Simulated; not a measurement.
# TaTi: further runs on a relaxed guess, part 2 of 3

Aim: for this structure of TaTi, see whether it has a gap, which orbitals make up the states near it and how charge is shared, tighten the relaxation, test it by its phonons and repeat the electronic structure at other levels of theory.

DFT PBE, scalar-relativistic, plane waves, PAW. The steps go on from the part before.

### Step 4. Tight relaxation for the response runs, on the response runs' mesh and smearing

Contents of input.yaml:

```yaml
crystal:
  lattice:
    - [1.4465323194, -2.56041877, 0.0]
    - [1.4465323194, 2.56041877, 0.0]
    - [0.0, 0.0, 9.6245369398]
  atoms:
    - { symbol: Ti, position: [0.5, 0.5, 0.75] }
    - { symbol: Ti, position: [0.5, 0.5, 0.25] }
    - { symbol: Ta, position: [0.0, 0.5, 0.5] }
    - { symbol: Ta, position: [0.5, 0.0, 0.0] }
basis:
  ecutwfc: 420
kpoints:
  mp_grid: { grid: [18, 18, 6] }
hamiltonian:
  xc: pbe
scf:
  occupations: { method: fermi_dirac, width: 0.15 }
output:
  forces: true
  stress: true
  eigenvalues: true
relax:
  adjacent_minimum: "off"
  f_tol: 0.001
  max_steps: 60
  cell: { stress_tol: 0.01 }
```

Started as:

```bash
dft run input.yaml --threads 1 --pin off --max-ram 2560MiB --backend cpu --events-out ev --progress --plain --runs-dir out
```

Standard output:

```text
Warning: RAYON_NUM_THREADS=1 ignored (pool sized by the plan → 1); use --threads N
band count auto-derived: 31 (N_el = 50.0; filled up to band 25; 30 by the electrons, moments and atoms)
Engine: dft, x86_64-unknown-linux-gnu
Pseudopotentials: kind: paw
Pseudopotential: Ti, paw, valence charge 12, recommended cutoff 420 eV (normal), Ti.paw
Pseudopotential: Ta, paw, valence charge 13, recommended cutoff 420 eV (normal), Ta.paw
Functional definition: PBE
  parameter kappa = 0.804
  parameter beta = 0.06672455060314922
  exchange = pbe_x(kappa = kappa, mu = beta*pi^2/3)
  correlation = pbe_c(beta = beta)
Crystal: 4 atoms, lattice volume = 71.293 Å³
Basis set: ecut = 420 eV, 1389 PW (Γ), exchange–correlation on 40×40×144 points (8 copies of the dense FFT grid, shifted against one another)
Bands: 31, of which v1, the nominal top of the filled ones, is band 25 counted from 1 (24 counted from 0)
Symmetry: 8 space group operations
Space group: Cccm (ITA 66), of the structure as read, at distance tolerance 4.1e-5 Å
k-points: 364 of 1944
Non-local potential: Ti, projectors of the file, l = 0: 3, l = 1: 2, l = 2: 3, l = 3: 1
Non-local potential: Ta, projectors of the file, l = 0: 3, l = 1: 2, l = 2: 2, l = 3: 1
PAW form: soft (Blöchl's): semilocal exchange-correlation on the pseudo side does not see the compensation charge
PAW one-centre angular grid: Ti, 590 points (default); XC on 64 Gauss nodes
PAW one-centre angular grid: Ta, 590 points (default); XC on 64 Gauss nodes
Initial density: superposition of atomic densities (neutral atoms: chi_scale 0, normalization atom), corrected by the library's trained network
Initial wavefunctions: pseudopotential atomic-orbital guess
Functional: x = pbe(κ = 0.804, μ = 0.2195149727645171), c = pbe(β = 0.06672455060314922)
SCF iter   1: F=—  HF=-24863.719225 eV  |F-HF|=—  |Δ(HF+E_count)|=         —  Δρ=5.22e-3  dr2=1.57e-2  ethr=1.77e-3  ⟨swp⟩=4.0  Hψ=44066  notcnv=0
preconditioner: auto → Kerker (q_TF=auto, 2.572 Å⁻¹)  [metal: Δε(μ)=0.001 eV  Ē_g=3.320 eV  σ=0.150 eV  W_gap=0.00  n_scr=16 (ndim 8)  ℏωp=18.7 eV  f_vac=0.000  D(μ)=5.47/eV (n_scr^D=64)]
SCF iter   2: F=—  HF=-24863.717491 eV  |F-HF|=—  |Δ(HF+E_count)|=   1.73e-3  Δρ=2.93e-3  dr2=5.04e-3  ethr=3.15e-5  ⟨swp⟩=1.1  Hψ=14235  notcnv=0
SCF iter   3: F=—  HF=-24863.716711 eV  |F-HF|=—  |Δ(HF+E_count)|=   7.80e-4  Δρ=4.41e-4  dr2=1.46e-4  ethr=1.01e-5  ⟨swp⟩=2.0  Hψ=14185  notcnv=0
SCF iter   4: F=—  HF=-24863.716691 eV  |F-HF|=—  |Δ(HF+E_count)|=   2.03e-5  Δρ=1.08e-4  dr2=4.61e-6  ethr=2.92e-7  ⟨swp⟩=2.0  Hψ=14331  notcnv=0
SCF iter   5: F=—  HF=-24863.716686 eV  |F-HF|=—  |Δ(HF+E_count)|=   4.83e-6  Δρ=1.55e-5  dr2=1.41e-7  ethr=9.22e-9  ⟨swp⟩=2.4  Hψ=17107  notcnv=0
SCF iter   6: F=-24863.716686 eV  HF=-24863.716686 eV  |F-HF|=4.20e-9  |Δ(HF+E_count)|=   2.27e-8  Δρ=3.74e-6  dr2=8.95e-9  ethr=2.00e-10  ⟨swp⟩=5.3  Hψ=38784  notcnv=0
SCF 1 converged in 6 iterations: F = -24863.716686 eV  dr2 = 8.95e-9
relax step   1: F+E_penalty+E_count = -24863.71668588 eV  Δ(F+E_penalty+E_count) = +0.000e0 eV  max|allowed force component| = 7.806e-17 eV/Å  Δτ_max = 0.0000 Å  P = +0.706 GPa  Ω = 71.293 Å³  (6 SCF iters, dr2 threshold 1.00e-7 eV, accepted)
Crystal: 4 atoms, lattice volume = 72.349 Å³
Basis set: ecut = 420 eV, 1393 PW (Γ), exchange–correlation on 40×40×144 points (8 copies of the dense FFT grid, shifted against one another)
Initial density: handed on by an earlier stage of this run
Initial wavefunctions: those handed on with the density
iter 1 solved again at ethr=1.45e-6 eV; its pass at ethr=3.10e-3 eV (dr2=7.24e-4 eV) is discarded
SCF iter   1: F=—  HF=-24863.715694 eV  |F-HF|=—  |Δ(HF+E_count)|=         —  Δρ=1.21e-3  dr2=6.91e-4  ethr=1.45e-6  ⟨swp⟩=2.1  Hψ=68379  notcnv=0
preconditioner: auto → Kerker (q_TF=auto, 2.565 Å⁻¹)  [metal: Δε(μ)=0.001 eV  Ē_g=3.288 eV  σ=0.150 eV  W_gap=0.00  n_scr=16 (ndim 8)  ℏωp=18.5 eV  f_vac=0.000  D(μ)=5.68/eV (n_scr^D=64)]
SCF iter   2: F=—  HF=-24863.715634 eV  |F-HF|=—  |Δ(HF+E_count)|=   5.94e-5  Δρ=7.03e-4  dr2=2.30e-4  ethr=1.38e-6  ⟨swp⟩=1.0  Hψ=11284  notcnv=0
SCF iter   3: F=—  HF=-24863.715594 eV  |F-HF|=—  |Δ(HF+E_count)|=   3.99e-5  Δρ=8.15e-5  dr2=3.80e-6  ethr=4.60e-7  ⟨swp⟩=2.0  Hψ=14188  notcnv=0
iter 4 did not close the SCF: its close was put off for the readings that it lacked (scf_convergence_deferred on its scf_iter line)
SCF iter   4: F=-24863.715594 eV  HF=-24863.715594 eV  |F-HF|=3.66e-8  |Δ(HF+E_count)|=   2.81e-8  Δρ=2.10e-5  dr2=2.61e-7  ethr=7.61e-9  ⟨swp⟩=2.4  Hψ=19161  notcnv=0
iter 5 did not close the SCF: its close was put off for the readings that it lacked (scf_convergence_deferred on its scf_iter line)
SCF iter   5: F=-24863.715594 eV  HF=-24863.715594 eV  |F-HF|=8.62e-10  |Δ(HF+E_count)|=   1.42e-8  Δρ=3.36e-6  dr2=5.39e-9  ethr=5.23e-10  ⟨swp⟩=1.2  Hψ=12093  notcnv=0
SCF iter   6: F=-24863.715594 eV  HF=-24863.715594 eV  |F-HF|=4.55e-10  |Δ(HF+E_count)|=  1.24e-10  Δρ=9.54e-7  dr2=6.87e-10  ethr=1.08e-11  ⟨swp⟩=1.3  Hψ=33498  notcnv=0
SCF 2 converged in 6 iterations: F = -24863.715594 eV  dr2 = 6.87e-10
relax step   2: F+E_penalty+E_count = -24863.71559425 eV  Δ(F+E_penalty+E_count) = +1.092e-3 eV  max|allowed force component| = 4.666e-16 eV/Å  Δτ_max = 0.0000 Å  P = -1.457 GPa  Ω = 72.349 Å³  energy of the carried Pulay correction = -2.411e-4 eV  (6 SCF iters, dr2 threshold 4.00e-7 eV, rejected (line search))
Crystal: 4 atoms, lattice volume = 71.639 Å³
Basis set: ecut = 420 eV, 1377 PW (Γ), exchange–correlation on 40×40×144 points (8 copies of the dense FFT grid, shifted against one another)
iter 1 solved again at ethr=3.29e-7 eV; its pass at ethr=3.10e-3 eV (dr2=1.65e-4 eV) is discarded
SCF iter   1: F=—  HF=-24863.719102 eV  |F-HF|=—  |Δ(HF+E_count)|=         —  Δρ=5.29e-4  dr2=1.66e-4  ethr=3.29e-7  ⟨swp⟩=2.6  Hψ=67834  notcnv=0
preconditioner: auto → Kerker (q_TF=auto, 2.570 Å⁻¹)  [metal: Δε(μ)=0.003 eV  Ē_g=3.320 eV  σ=0.150 eV  W_gap=0.00  n_scr=16 (ndim 8)  ℏωp=18.6 eV  f_vac=0.000  D(μ)=5.56/eV (n_scr^D=64)]
SCF iter   2: F=—  HF=-24863.719101 eV  |F-HF|=—  |Δ(HF+E_count)|=   1.46e-6  Δρ=2.98e-4  dr2=4.21e-5  ethr=3.29e-7  ⟨swp⟩=1.1  Hψ=11311  notcnv=0
SCF iter   3: F=—  HF=-24863.719092 eV  |F-HF|=—  |Δ(HF+E_count)|=   8.57e-6  Δρ=4.75e-5  dr2=1.35e-6  ethr=8.43e-8  ⟨swp⟩=2.0  Hψ=14098  notcnv=0
SCF iter   4: F=—  HF=-24863.719091 eV  |F-HF|=—  |Δ(HF+E_count)|=   1.57e-6  Δρ=9.72e-6  dr2=5.85e-8  ethr=2.71e-9  ⟨swp⟩=2.5  Hψ=17069  notcnv=0
SCF iter   5: F=—  HF=-24863.719091 eV  |F-HF|=—  |Δ(HF+E_count)|=   2.13e-9  Δρ=2.18e-6  dr2=2.79e-9  ethr=1.17e-10  ⟨swp⟩=2.2  Hψ=16634  notcnv=0
SCF iter   6: F=—  HF=-24863.719091 eV  |F-HF|=—  |Δ(HF+E_count)|=  2.29e-10  Δρ=4.61e-7  dr2=1.59e-10  ethr=5.58e-12  ⟨swp⟩=2.0  Hψ=18413  notcnv=0
SCF iter   7: F=—  HF=-24863.719091 eV  |F-HF|=—  |Δ(HF+E_count)|=  1.09e-11  Δρ=7.91e-8  dr2=3.46e-12  ethr=1.00e-12  ⟨swp⟩=1.0  Hψ=11291  notcnv=0
SCF iter   8: F=-24863.719091 eV  HF=-24863.719091 eV  |F-HF|=3.64e-12  |Δ(HF+E_count)|=  1.82e-11  Δρ=1.30e-8  dr2=1.01e-13  ethr=1.00e-12  ⟨swp⟩=5.0  Hψ=43350  notcnv=0
SCF 3 converged in 8 iterations: F = -24863.719091 eV  dr2 = 1.01e-13
relax step   3: F+E_penalty+E_count = -24863.71909078 eV  Δ(F+E_penalty+E_count) = -2.405e-3 eV  max|allowed force component| = 1.665e-16 eV/Å  Δτ_max = 0.0000 Å  P = -0.028 GPa  Ω = 71.639 Å³  energy of the carried Pulay correction = -8.031e-5 eV  (8 SCF iters, accepted)
Crystal: 4 atoms, lattice volume = 71.644 Å³
Basis set: ecut = 420 eV, 1381 PW (Γ), exchange–correlation on 40×40×144 points (8 copies of the dense FFT grid, shifted against one another)
iter 1 solved again at ethr=5.77e-8 eV; its pass at ethr=3.10e-3 eV (dr2=2.88e-5 eV) is discarded
SCF iter   1: F=—  HF=-24863.719284 eV  |F-HF|=—  |Δ(HF+E_count)|=         —  Δρ=2.93e-4  dr2=4.80e-5  ethr=5.77e-8  ⟨swp⟩=3.1  Hψ=61791  notcnv=0
preconditioner: auto → Kerker (q_TF=auto, 2.570 Å⁻¹)  [metal: Δε(μ)=0.001 eV  Ē_g=3.319 eV  σ=0.150 eV  W_gap=0.00  n_scr=16 (ndim 8)  ℏωp=18.6 eV  f_vac=0.000  D(μ)=5.59/eV (n_scr^D=64)]
SCF iter   2: F=—  HF=-24863.719268 eV  |F-HF|=—  |Δ(HF+E_count)|=   1.62e-5  Δρ=1.65e-4  dr2=1.46e-5  ethr=5.77e-8  ⟨swp⟩=1.2  Hψ=11483  notcnv=0
SCF iter   3: F=—  HF=-24863.719265 eV  |F-HF|=—  |Δ(HF+E_count)|=   3.36e-6  Δρ=2.04e-5  dr2=2.56e-7  ethr=2.93e-8  ⟨swp⟩=2.1  Hψ=14262  notcnv=0
iter 4 did not close the SCF: its close was put off for the readings that it lacked (scf_convergence_deferred on its scf_iter line)
SCF iter   4: F=-24863.719264 eV  HF=-24863.719264 eV  |F-HF|=2.63e-9  |Δ(HF+E_count)|=   3.12e-8  Δρ=4.67e-6  dr2=1.12e-8  ethr=5.11e-10  ⟨swp⟩=2.3  Hψ=16406  notcnv=0
iter 5 did not close the SCF: its close was put off for the readings that it lacked (scf_convergence_deferred on its scf_iter line)
SCF iter   5: F=-24863.719264 eV  HF=-24863.719264 eV  |F-HF|=3.42e-10  |Δ(HF+E_count)|=  4.29e-10  Δρ=9.33e-7  dr2=5.74e-10  ethr=2.25e-11  ⟨swp⟩=2.6  Hψ=19632  notcnv=0
SCF iter   6: F=-24863.719264 eV  HF=-24863.719264 eV  |F-HF|=0.00e0  |Δ(HF+E_count)|=  4.37e-11  Δρ=1.93e-7  dr2=1.62e-11  ethr=1.15e-12  ⟨swp⟩=1.0  Hψ=31908  notcnv=0
SCF 4 converged in 6 iterations: F = -24863.719264 eV  dr2 = 1.62e-11
relax step   4: F+E_penalty+E_count = -24863.71926447 eV  Δ(F+E_penalty+E_count) = -1.737e-4 eV  max|allowed force component| = 1.943e-16 eV/Å  Δτ_max = 0.0000 Å  P = -0.044 GPa  Ω = 71.644 Å³  energy of the carried Pulay correction = -8.226e-5 eV  (6 SCF iters, dr2 threshold 1.55e-7 eV, accepted)
Crystal: 4 atoms, lattice volume = 71.622 Å³
iter 1 solved again at ethr=3.61e-9 eV; its pass at ethr=3.10e-3 eV (dr2=1.80e-6 eV) is discarded
SCF iter   1: F=—  HF=-24863.719287 eV  |F-HF|=—  |Δ(HF+E_count)|=         —  Δρ=6.30e-5  dr2=2.96e-6  ethr=3.61e-9  ⟨swp⟩=2.9  Hψ=59878  notcnv=0
preconditioner: auto → Kerker (q_TF=auto, 2.570 Å⁻¹)  [metal: Δε(μ)=0.000 eV  Ē_g=3.320 eV  σ=0.150 eV  W_gap=0.00  n_scr=16 (ndim 8)  ℏωp=18.6 eV  f_vac=0.000  D(μ)=5.59/eV (n_scr^D=64)]
SCF iter   2: F=—  HF=-24863.719278 eV  |F-HF|=—  |Δ(HF+E_count)|=   9.17e-6  Δρ=3.40e-5  dr2=7.65e-7  ethr=3.61e-9  ⟨swp⟩=1.5  Hψ=11563  notcnv=0
SCF iter   3: F=—  HF=-24863.719278 eV  |F-HF|=—  |Δ(HF+E_count)|=   1.87e-7  Δρ=5.38e-6  dr2=2.02e-8  ethr=1.53e-9  ⟨swp⟩=2.2  Hψ=13713  notcnv=0
iter 4 did not close the SCF: its close was put off for the readings that it lacked (scf_convergence_deferred on its scf_iter line)
SCF iter   4: F=-24863.719278 eV  HF=-24863.719278 eV  |F-HF|=1.86e-10  |Δ(HF+E_count)|=   4.60e-9  Δρ=1.11e-6  dr2=6.93e-10  ethr=4.04e-11  ⟨swp⟩=2.1  Hψ=14548  notcnv=0
iter 5 did not close the SCF: its close was put off for the readings that it lacked (scf_convergence_deferred on its scf_iter line)
SCF iter   5: F=-24863.719278 eV  HF=-24863.719278 eV  |F-HF|=2.91e-11  |Δ(HF+E_count)|=  2.91e-11  Δρ=2.86e-7  dr2=4.32e-11  ethr=1.39e-12  ⟨swp⟩=2.2  Hψ=18014  notcnv=0
SCF iter   6: F=-24863.719278 eV  HF=-24863.719278 eV  |F-HF|=1.46e-11  |Δ(HF+E_count)|=  7.28e-12  Δρ=4.37e-8  dr2=9.43e-13  ethr=1.00e-12  ⟨swp⟩=1.1  Hψ=24473  notcnv=0
SCF 5 converged in 6 iterations: F = -24863.719278 eV  dr2 = 9.43e-13
relax step   5: F+E_penalty+E_count = -24863.71927789 eV  Δ(F+E_penalty+E_count) = -1.342e-5 eV  max|allowed force component| = 1.665e-16 eV/Å  Δτ_max = 0.0000 Å  P = +0.002 GPa  Ω = 71.622 Å³  energy of the carried Pulay correction = -7.726e-5 eV  (6 SCF iters, dr2 threshold 1.87e-8 eV, accepted)
Initial wavefunctions: pseudopotential atomic-orbital guess (no wavefunctions were taken with the density)
iter 1 solved again at ethr=2.53e-8 eV; its pass at ethr=3.10e-3 eV (dr2=1.26e-5 eV) is discarded
SCF iter   1: F=—  HF=-24863.719364 eV  |F-HF|=—  |Δ(HF+E_count)|=         —  Δρ=7.90e-5  dr2=1.05e-7  ethr=2.53e-8  ⟨swp⟩=3.3  Hψ=74545  notcnv=0
SCF iter   2: F=—  HF=-24863.719361 eV  |F-HF|=—  |Δ(HF+E_count)|=   3.39e-6  Δρ=4.01e-5  dr2=2.72e-8  ethr=2.10e-10  ⟨swp⟩=2.2  Hψ=16657  notcnv=0
SCF iter   3: F=—  HF=-24863.719363 eV  |F-HF|=—  |Δ(HF+E_count)|=   2.45e-6  Δρ=4.29e-7  dr2=4.24e-11  ethr=5.45e-11  ⟨swp⟩=1.0  Hψ=11443  notcnv=0
SCF iter   4: F=—  HF=-24863.719363 eV  |F-HF|=—  |Δ(HF+E_count)|=  7.28e-12  Δρ=1.41e-7  dr2=7.69e-12  ethr=1.00e-12  ⟨swp⟩=1.8  Hψ=13457  notcnv=0
iter 5 did not close the SCF: its close was put off for the readings that it lacked (scf_convergence_deferred on its scf_iter line)
SCF iter   5: F=-24863.719363 eV  HF=-24863.719363 eV  |F-HF|=3.64e-12  |Δ(HF+E_count)|=  3.64e-12  Δρ=3.76e-8  dr2=5.04e-13  ethr=1.00e-12  ⟨swp⟩=1.0  Hψ=11284  notcnv=0
iter 6 did not close the SCF: its close was put off for the readings that it lacked (scf_convergence_deferred on its scf_iter line)
SCF iter   6: F=-24863.719363 eV  HF=-24863.719363 eV  |F-HF|=3.64e-12  |Δ(HF+E_count)|=  3.64e-12  Δρ=7.75e-9  dr2=3.51e-14  ethr=1.00e-12  ⟨swp⟩=1.0  Hψ=11284  notcnv=0
iter 7 did not close the SCF: its close was put off for the readings that it lacked (scf_convergence_deferred on its scf_iter line)
SCF iter   7: F=-24863.719363 eV  HF=-24863.719363 eV  |F-HF|=3.64e-12  |Δ(HF+E_count)|=  3.64e-12  Δρ=2.31e-9  dr2=2.94e-15  ethr=1.00e-12  ⟨swp⟩=1.0  Hψ=11284  notcnv=0
iter 8 did not close the SCF: its close was put off for the readings that it lacked (scf_convergence_deferred on its scf_iter line)
SCF iter   8: F=-24863.719363 eV  HF=-24863.719363 eV  |F-HF|=0.00e0  |Δ(HF+E_count)|=  3.64e-12  Δρ=3.65e-10  dr2=7.06e-17  ethr=1.00e-12  ⟨swp⟩=1.0  Hψ=11284  notcnv=0
SCF iter   9: F=-24863.719363 eV  HF=-24863.719363 eV  |F-HF|=1.09e-11  |Δ(HF+E_count)|=  7.28e-12  Δρ=1.18e-10  dr2=1.11e-17  ethr=1.00e-12  ⟨swp⟩=1.6  Hψ=24780  notcnv=0
SCF 6 converged in 9 iterations: F = -24863.719363 eV  dr2 = 1.11e-17
relax step   6: F+E_penalty+E_count = -24863.71936308 eV  Δ(F+E_penalty+E_count) = -8.518e-5 eV  max|allowed force component| = 1.943e-16 eV/Å  Δτ_max = 0.0000 Å  P = +0.003 GPa  Ω = 71.622 Å³  stress off target by 5.26e-3 GPa  SCF on the basis re-selected at this cell (its energy is not comparable with the rows above)  (9 SCF iters)
basis re-selected at this cell: Δ(F+E_penalty+E_count) = -8.518e-5 eV, ΔP = +0.001 GPa vs the last step (what re-selecting the basis moved, of the pressure what is left beyond the Pulay correction that the steps carried, after the strain that the cell walked since its last selection, with what the two solves' SCF thresholds leave and, on support functions, any second-order correction that the steps lacked; it is no measure of the basis error at this ecutwfc). This SCF's stress stands 5.26e-3 GPa from its target on what of the cell is left free (relax.cell.stress_tol is 1.00e-2 GPa) and its largest allowed force component is 1.94e-16 eV/Å (relax.f_tol is 1.00e-3 eV/Å): within both
SCF converged after 9 iterations
Free energy (F): -24863.719363 eV
Harris-Foulkes:  -24863.719363 eV  (|F-HF|=1.09e-11)
Internal energy: -24863.307179 eV  (E = F + TS)
E sigma→0 (E₀):  -24863.513271 eV
Entropy (-TS):   -0.412184 eV (-103.046 meV/atom)
Fermi energy:    15.818125 eV
--- Per-component energies (eV) ---
  E_band       = -535.062273
  E_kinetic    = 1276.219782
  E_local      = -2763.627232  (includes V_loc(G=0)·N_el)
  E_nonlocal   = 46.058197
  E_hartree    = 1062.533342
  E_xc         = -631.363714
  E_vxc        = -651.364102  (∫ρ·V_xc dr)
  E_paw        = -18888.308062  (= ΣΔE_a)
  E_vpaw       = -567.416148  (= ΣTr[D̂ρ^β])
  E_aug_tail   = 0.000545  (compensation charges beyond the density's cutoff)
  E_ewald      = -4964.820038
  E_smearing   = -0.412184  (= −TS)
  E_closure    = -0.000000  (closes the sum)
  Σ components = -24863.719363   (vs F -24863.719363, Δ=0.00e0)
--- Forces (eV/Å), atoms counted from 1 ---
  atom   1  Ti    -0.00000000     0.00000000     0.00000000
  atom   2  Ti     0.00000000    -0.00000000    -0.00000000
  atom   3  Ta     0.00000000    -0.00000000     0.00000000
  atom   4  Ta     0.00000000     0.00000000     0.00000000
  max |Σ_I F_I| component: 1.38e-30 eV/Å
--- Stress (GPa, compression-positive) ---
       -0.001580       0.000000       0.000000
        0.000000       0.005256      -0.000000
        0.000000      -0.000000       0.004747
  P = ⅓ Tr σ = 0.0028 GPa (0.028 kbar)
--- Band table (eV; the first three rows and the last of 364) ---
  k-point 0: bands = ["-51.4410", "-51.4409", "-40.6516", "-40.6506", "-18.2145", "-18.0533", "-17.5511", "-17.5457", "-17.4489", "-17.4468", "-16.9248", "-16.7371", "-16.6789", "-16.6654", "-16.6485", "-16.6438", "8.6799", "9.8393", "11.6790", "12.3861", "15.0662", "15.7476", "15.9901", "16.2800", "16.4838", "16.5871", "16.8617", "17.2437", "17.2748", "17.3026", "17.5165"]
  k-point 1: bands = ["-51.4410", "-51.4409", "-40.6516", "-40.6507", "-18.2050", "-18.0657", "-17.5508", "-17.5461", "-17.4488", "-17.4469", "-16.9106", "-16.7484", "-16.6780", "-16.6664", "-16.6480", "-16.6440", "8.7351", "9.7175", "11.7800", "12.3674", "15.1365", "15.7450", "15.9491", "16.2583", "16.4983", "16.5035", "16.8877", "17.2561", "17.3087", "17.3616", "17.4814"]
  k-point 2: bands = ["-51.4410", "-51.4409", "-40.6514", "-40.6509", "-18.1782", "-18.0981", "-17.5498", "-17.5471", "-17.4484", "-17.4474", "-16.8733", "-16.7801", "-16.6757", "-16.6691", "-16.6470", "-16.6447", "8.8955", "9.4422", "11.9892", "12.3041", "15.3408", "15.7315", "15.8842", "16.0989", "16.3969", "16.4715", "17.0147", "17.3242", "17.3733", "17.4069", "17.4881"]
  k-point 363: bands = ["-51.3739", "-51.3739", "-40.5835", "-40.5835", "-18.4345", "-18.4345", "-17.9777", "-17.9777", "-17.6418", "-17.6418", "-17.0773", "-17.0773", "-16.8153", "-16.8153", "-16.7360", "-16.7360", "12.2362", "12.2362", "12.9121", "12.9121", "14.3702", "14.3702", "14.7913", "14.7913", "16.3707", "16.3707", "16.6220", "16.6220", "18.2914", "18.2914", "19.3560"]
--- Relaxed structure (5 steps of the walk, 4 accepted, 1 SCFs on fresh bases) ---
  F+E_penalty+E_count = -24863.71936308 eV   max|allowed force component| = 1.943e-16 eV/Å   (the final SCF, on the basis selected at the relaxed cell)
  cell:  # Å, volume = 71.6219 Å³
    - [1.4390559175516064, -2.581629774877839, 2.921164767784365e-19]
    - [1.4390559175516064, 2.581629774877839, 2.9211647677843197e-19]
    - [1.9436038751242225e-18, -8.493583016458097e-33, 9.639268501265299]
  atoms:
    - { symbol: Ti, position: [0.49999999999999994, 0.49999999999999994, 0.75] }
    - { symbol: Ti, position: [0.49999999999999994, 0.49999999999999994, 0.25] }
    - { symbol: Ta, position: [-2.8093228213317935e-17, 0.5, 0.5] }
    - { symbol: Ta, position: [0.5, -2.7755575615628914e-17, 0.0] }
```

It took 2.6 min on 1 thread of Intel Xeon 6975P-C (Granite Rapids), shared host; peak memory 0.89 GiB.

Relaxation path:

| step | E - E(step 1) (eV/cell) | largest force component (eV/Å) | pressure (GPa) | volume (Å³) |
| --- | --- | --- | --- | --- |
| 1 | 0.0000 | 0.0000 | 0.71 | 71.29 |
| 2 | 0.0011 | 0.0000 | -1.46 | 72.35 |
| 3 | -0.0024 | 0.0000 | -0.03 | 71.64 |
| 4 | -0.0026 | 0.0000 | -0.04 | 71.64 |
| 5 | -0.0026 | 0.0000 | 0.00 | 71.62 |
| 6 | -0.0027 | 0.0000 | 0.00 | 71.62 |

Step 1 is the start. Step 6 repeats the geometry before it on a plane-wave basis chosen anew for that cell, so its energy need not be comparable with the rows above. Step 2 was tried and not accepted.

Lengths and angles in the start's conventional setting:

|  | before | after | change |
| --- | --- | --- | --- |
| a (Å) | 2.893 | 2.878 | -0.5 % |
| b (Å) | 5.121 | 5.163 | +0.8 % |
| c (Å) | 9.625 | 9.639 | +0.2 % |
| volume (Å³/atom) | 17.82 | 17.91 | +0.5 % |
| shortest distance (Å) | 2.820 | 2.827 | +0.2 % |
| space group (0.01 Å) | Cccm | Cccm | same |

Forces and stress were held to the start's 8 operations: a distortion of lower symmetry was not tested.

(Continued in part 3 of 3.)
